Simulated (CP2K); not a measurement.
# AM1 run of CH7NSSi2 (SMILES C=N[SiH2]S[SiH3])

Aim: the energy change on altering one bond length of CH7NSSi2 at AM1, from 2 runs. 

Program for the calculation: CP2K 2026.2.

2 further runs of the same task are left out: 1 that didn't finish, 1 set aside as unsound or not needed.

### 1 Starting point

The species is CH7NSSi2 (12 atoms), meant as a singlet with charge 0. SMILES: `C=N[SiH2]S[SiH3]`. The shape is that of a GFN2-xTB optimisation. This is one conformer, not always the lowest.

Bond lengths: C1–N2 1.248 Å, N2–Si3 1.717 Å, Si3–S4 2.152 Å, S4–Si5 2.143 Å, C1–H6 1.092 Å, C1–H7 1.087 Å, Si3–H8 1.456 Å, Si3–H9 1.455 Å, Si5–H10 1.456 Å, Si5–H11 1.454 Å, Si5–H12 1.457 Å. Some angles: C1–N2–Si3 135.6°, N2–Si3–S4 104.5°, Si3–S4–Si5 103.7°, N2–C1–H6 124.9°, N2–C1–H7 119.1°, N2–Si3–H8 121.4°, N2–Si3–H9 102.7°, S4–Si3–H8 102.9°, S4–Si3–H9 110.4°, S4–Si5–H10 109.2°.

### 2 Energy and forces at AM1

Input file molecule.xyz:

```xyz
12

C      0.908330     1.857010     1.122750
N      0.634190     0.668460     0.858420
Si    -0.630700    -0.419000     1.264420
S     -1.699590    -0.715770    -0.579840
Si    -0.148420    -1.074150    -2.015110
H      0.334160     2.496060     1.797620
H      1.782490     2.312750     0.663640
H     -1.686050    -0.040720     2.193210
H      0.092170    -1.627350     1.630710
H      0.590640     0.160130    -2.240060
H     -0.897920    -1.490080    -3.189520
H      0.720690    -2.127340    -1.506250
```

Input file gas.inp:

```
&GLOBAL
  PROJECT_NAME gas
  RUN_TYPE ENERGY_FORCE
  PRINT_LEVEL MEDIUM
&END GLOBAL
&FORCE_EVAL
  METHOD QUICKSTEP
  &DFT
    # Quickstep
    &QS
      METHOD AM1
      EPS_DEFAULT 1.0E-10
      &SE
        &COULOMB
          CUTOFF [angstrom] 50
          RC_RANGE [angstrom] 0
        &END COULOMB
        &EXCHANGE
          CUTOFF [angstrom] 50
          RC_RANGE [angstrom] 0
        &END EXCHANGE
      &END SE
    &END QS
    &POISSON
      PERIODIC NONE
      POISSON_SOLVER ANALYTIC
    &END POISSON
    &SCF
      SCF_GUESS ATOMIC
      EPS_SCF 1.0E-07
      MAX_SCF 50
      &OT
        MINIMIZER DIIS
        PRECONDITIONER FULL_ALL
      &END OT
      &OUTER_SCF
        EPS_SCF 1.0E-07
        MAX_SCF 10
      &END OUTER_SCF
    &END SCF
    # extra output
    &PRINT
      &MOMENTS
        PERIODIC F
        REFERENCE COM
        MAX_MOMENT 1
      &END MOMENTS
      &MO_CUBES
        NLUMO 3
        NHOMO -1
        WRITE_CUBE F
      &END MO_CUBES
      &HIRSHFELD OFF
      &END HIRSHFELD
    &END PRINT
  &END DFT
  # atoms, cell and kinds
  &SUBSYS
    # box in angstrom
    &CELL
      ABC 11.5 12.6 13.4
      PERIODIC NONE
    &END CELL
    &TOPOLOGY
      COORD_FILE_NAME molecule.xyz
      COORD_FILE_FORMAT XYZ
      &CENTER_COORDINATES
      &END CENTER_COORDINATES
    &END TOPOLOGY
  &END SUBSYS
  &PRINT
    &FORCES ON
    &END FORCES
  &END PRINT
&END FORCE_EVAL
```

Run with:

```console
$ OMP_NUM_THREADS=1 cp2k.psmp -i gas.inp > gas.out 2>&1
```

Output:

```text
CP2K| version string:                                       CP2K version 2026.2
 CP2K| Input file name                                                   gas.inp

 GLOBAL| Basis set file name                                           BASIS_SET
 GLOBAL| Potential file name                                           POTENTIAL
 GLOBAL| Coordinate file name                                       molecule.xyz
 GLOBAL| Method name                                                        CP2K
 GLOBAL| Project name                                                        gas
 GLOBAL| Run type                                                   ENERGY_FORCE
 GLOBAL| FFT library                                                       FFTW3
 GLOBAL| Diagonalization library                                       ScaLAPACK
 GLOBAL| Global print level                                               MEDIUM
 GLOBAL| Total number of message passing processes                             1
 GLOBAL| Number of threads for this process                                    1
 GLOBAL| CPU model name                                                  UNKNOWN

 CELL| Volume [angstrom^3]:                                          1941.660000
 CELL| Vector a [angstrom]:      11.500     0.000     0.000   |a| =    11.500000
 CELL| Vector b [angstrom]:       0.000    12.600     0.000   |b| =    12.600000
 CELL| Vector c [angstrom]:       0.000     0.000    13.400   |c| =    13.400000
 CELL| Angle (b,c), alpha [degree]:                                    90.000000
 CELL| Angle (a,c), beta  [degree]:                                    90.000000
 CELL| Angle (a,b), gamma [degree]:                                    90.000000
 CELL| Numerically orthorhombic:                                             YES
 CELL| Periodicity                                                          NONE

 GENERATE|  Preliminary Number of Bonds generated:                             0
 GENERATE|  Achieved consistency in connectivity generation.

                                   2008 - 2015

 SEMIEMPIRICAL|                             Coulomb Integral cutoff/taper values
 SEMIEMPIRICAL| Cutoff [a.u.]                                             94.486
 SEMIEMPIRICAL| Taper  [a.u.]                                             94.486
 SEMIEMPIRICAL| Range  [a.u.]                                              0.000

 SEMIEMPIRICAL|                            Exchange Integral cutoff/taper values
 SEMIEMPIRICAL| Cutoff [a.u.]                                             94.486
 SEMIEMPIRICAL| Taper  [a.u.]                                             94.486
 SEMIEMPIRICAL| Range  [a.u.]                                              0.000

 ATOMIC KIND INFORMATION

  1. Atomic kind: C                                     Number of atoms:       1

     Orbital Basis Set                                             Carbon_STO-6G

       Number of orbital shell sets:                                           2
       Number of orbital shells:                                               2
       Number of primitive Cartesian functions:                               12
       Number of Cartesian basis functions:                                    4
       Number of spherical basis functions:                                    4
       Norm type:                                                              2

     AE Potential information for                                         Carbon
       Gaussian exponent of the core charge distribution:               3.373250
       Electronic configuration (s p d ...):                       2   2   0   0

  2. Atomic kind: N                                     Number of atoms:       1

     Orbital Basis Set                                           Nitrogen_STO-6G

       Number of orbital shell sets:                                           2
       Number of orbital shells:                                               2
       Number of primitive Cartesian functions:                               12
       Number of Cartesian basis functions:                                    4
       Number of spherical basis functions:                                    4
       Norm type:                                                              2

     AE Potential information for                                       Nitrogen
       Gaussian exponent of the core charge distribution:               3.555556
       Electronic configuration (s p d ...):                       2   3   0   0

  3. Atomic kind: Si                                    Number of atoms:       2

     Orbital Basis Set                                            Silicon_STO-6G

       Number of orbital shell sets:                                           2
       Number of orbital shells:                                               2
       Number of primitive Cartesian functions:                               12
       Number of Cartesian basis functions:                                    4
       Number of spherical basis functions:                                    4
       Norm type:                                                              2

     AE Potential information for                                        Silicon
       Gaussian exponent of the core charge distribution:               1.623245
       Electronic configuration (s p d ...):                       2   2   0   0

  4. Atomic kind: S                                     Number of atoms:       1

     Orbital Basis Set                                             Sulfur_STO-6G

[... 102 lines left out ...]
  eps_taylor     :   0.10000E-15                  max_taylor     :             4
  ----------------------------------- OT ---------------------------------------

  Step     Update method      Time    Convergence         Total energy    Change
  ------------------------------------------------------------------------------
     1 OT DIIS     0.15E+00    0.0     0.28039712       -24.0351768733 -2.40E+01
     2 OT DIIS     0.15E+00    0.0     0.36585167       -25.7234706120 -1.69E+00
     3 OT DIIS     0.15E+00    0.0     0.22594451       -27.5342177669 -1.81E+00
[... 46 lines of this table left out ...]
    50 OT DIIS     0.15E+00    0.0     0.00028180       -29.1307794295 -2.71E-05

  Leaving inner SCF loop after reaching    50 steps.

  Core-core repulsion energy [eV]:                           1928.62686104911791
  Core Hamiltonian energy [eV]:                             -1224.86894428877258
  Two-electron integral energy [eV]:                        -2992.89347571595317
  Electronic energy [eV]:                                   -2721.31568214674917

  Total energy [eV]:                                         -792.68882109763115

  Atomic reference energy [eV]:                               793.14017830324144
  Heat of formation [kcal/mol]:                                10.40854525391465

  outer SCF iter =    1 RMS gradient =   0.28E-03 energy =        -29.1307794295

  ----------------------------------- OT ---------------------------------------
  Minimizer      : DIIS                : direct inversion
                                         in the iterative subspace
                                         using   7 DIIS vectors
                                         safer DIIS on
  Preconditioner : FULL_ALL            : diagonalization, state selective
  Precond_solver : DEFAULT
  stepsize       :    0.15000000                  energy_gap     :    0.08000000
  eps_taylor     :   0.10000E-15                  max_taylor     :             4
  ----------------------------------- OT ---------------------------------------

  Step     Update method      Time    Convergence         Total energy    Change
  ------------------------------------------------------------------------------
     1 OT DIIS     0.15E+00    0.0     0.00099177       -29.1307827394 -3.31E-06
     2 OT DIIS     0.15E+00    0.0     0.00060505       -29.1308306377 -4.79E-05
     3 OT DIIS     0.15E+00    0.0     0.00015851       -29.1308603977 -2.98E-05
[... 7 lines of this table left out ...]
    11 OT DIIS     0.15E+00    0.0     0.00000008       -29.1308636298 -5.68E-12

  *** SCF run converged in    11 steps ***

  Core-core repulsion energy [eV]:                           1928.62686104911791
  Core Hamiltonian energy [eV]:                             -1224.90996693868942
  Two-electron integral energy [eV]:                        -2992.81601282638394
  Electronic energy [eV]:                                   -2721.31797335188094

  Total energy [eV]:                                         -792.69111230276326

  Atomic reference energy [eV]:                               793.14017830324144
  Heat of formation [kcal/mol]:                                10.35570880418524

  outer SCF iter =    2 RMS gradient =   0.77E-07 energy =        -29.1308636298
  outer SCF loop converged in   2 iterations or   61 steps

 POPULATION ANALYSIS

  # Atom   Element   Kind        Atomic population                    Net charge
       1      C         1                 3.965076                      0.034924
       2      N         2                 5.551182                     -0.551182
       3      Si        3                 2.973387                      1.026613
[... 8 lines of this table left out ...]
      12      H         5                 1.159205                     -0.159205
 # Total charge                          30.000000                     -0.000000

 SE_DIPOLE| Dipole type                                             non-periodic
 SE_DIPOLE| Moment [a.u.]          -0.90471290      -0.58230526      -0.55081669
 SE_DIPOLE| Moment [Debye]         -2.29955060      -1.48007220      -1.40003625
 SE_DIPOLE| Derivative [a.u.]       0.00000000       0.00000000       0.00000000

 *** WARNING in qs_scf_post_se.F:140 :: Printing of MO cube files not ***
 *** implemented for Semi-Empirical method.                           ***

 ENERGY| Total FORCE_EVAL ( QS ) energy [hartree]            -29.130863629774311

 FORCES| Atomic forces [hartree/bohr]
 FORCES|   Atom     x               y               z               |f|
 FORCES|      1  2.11643412E-04  2.18139419E-04  1.09305900E-03   1.13452885E-03
 FORCES|      2 -1.35010312E-02 -1.63033069E-02  1.14905666E-03   2.11989620E-02
 FORCES|      3  2.50637524E-02  9.32398864E-03  1.85051041E-02   3.25202603E-02
[... 9 lines of this table left out ...]
 FORCES| Sum    -7.63278329E-16 -1.64798730E-16  1.66533454E-16
 FORCES| Total atomic force                                       7.98427092E-16

 MEMORY| Estimated peak process memory [MiB]                                 139

 -------------------------------------------------------------------------------
 ----                             MULTIGRID INFO                            ----
 -------------------------------------------------------------------------------
 total grid count     :          2970              cutoff [a.u.]            1.00

 -------------------------------------------------------------------------------
 -                                                                             -
 -                                T I M I N G                                  -
 -                                                                             -
 -------------------------------------------------------------------------------
 SUBROUTINE                       CALLS  ASD         SELF TIME        TOTAL TIME
                                MAXIMUM       AVERAGE  MAXIMUM  AVERAGE  MAXIMUM
 CP2K                                 1  1.0    0.002    0.002    0.383    0.383
 qs_forces                            1  2.0    0.000    0.000    0.376    0.376
 qs_energies                          1  3.0    0.000    0.000    0.374    0.374
 scf_env_do_scf                       1  4.0    0.000    0.000    0.371    0.371
 scf_env_do_scf_inner_loop           61  5.0    0.003    0.003    0.363    0.363
 qs_scf_new_mos                      61  6.0    0.000    0.000    0.327    0.327
 qs_scf_loop_do_ot                   61  7.0    0.000    0.000    0.326    0.326
 ot_scf_mini                         61  8.0    0.000    0.000    0.311    0.311
 dbcsr_multiply_generic            1322 11.3    0.017    0.017    0.279    0.279
 ot_mini                             61  9.0    0.000    0.000    0.213    0.213
 qs_ot_get_derivative                61 10.0    0.000    0.000    0.164    0.164
 make_m2s                          2644 12.3    0.008    0.008    0.121    0.121
 qs_ot_get_derivative_diag           49 11.0    0.000    0.000    0.105    0.105
 multiply_cannon                   1322 12.3    0.043    0.043    0.074    0.074
 qs_ot_get_p                         63  8.9    0.000    0.000    0.072    0.072
 -------------------------------------------------------------------------------

 -------------------------------------------------------------------------------
```

Run time: 0.58 s. Hardware: 1 thread of Arm Neoverse V2, shared host.

[end of part 1 of 2]
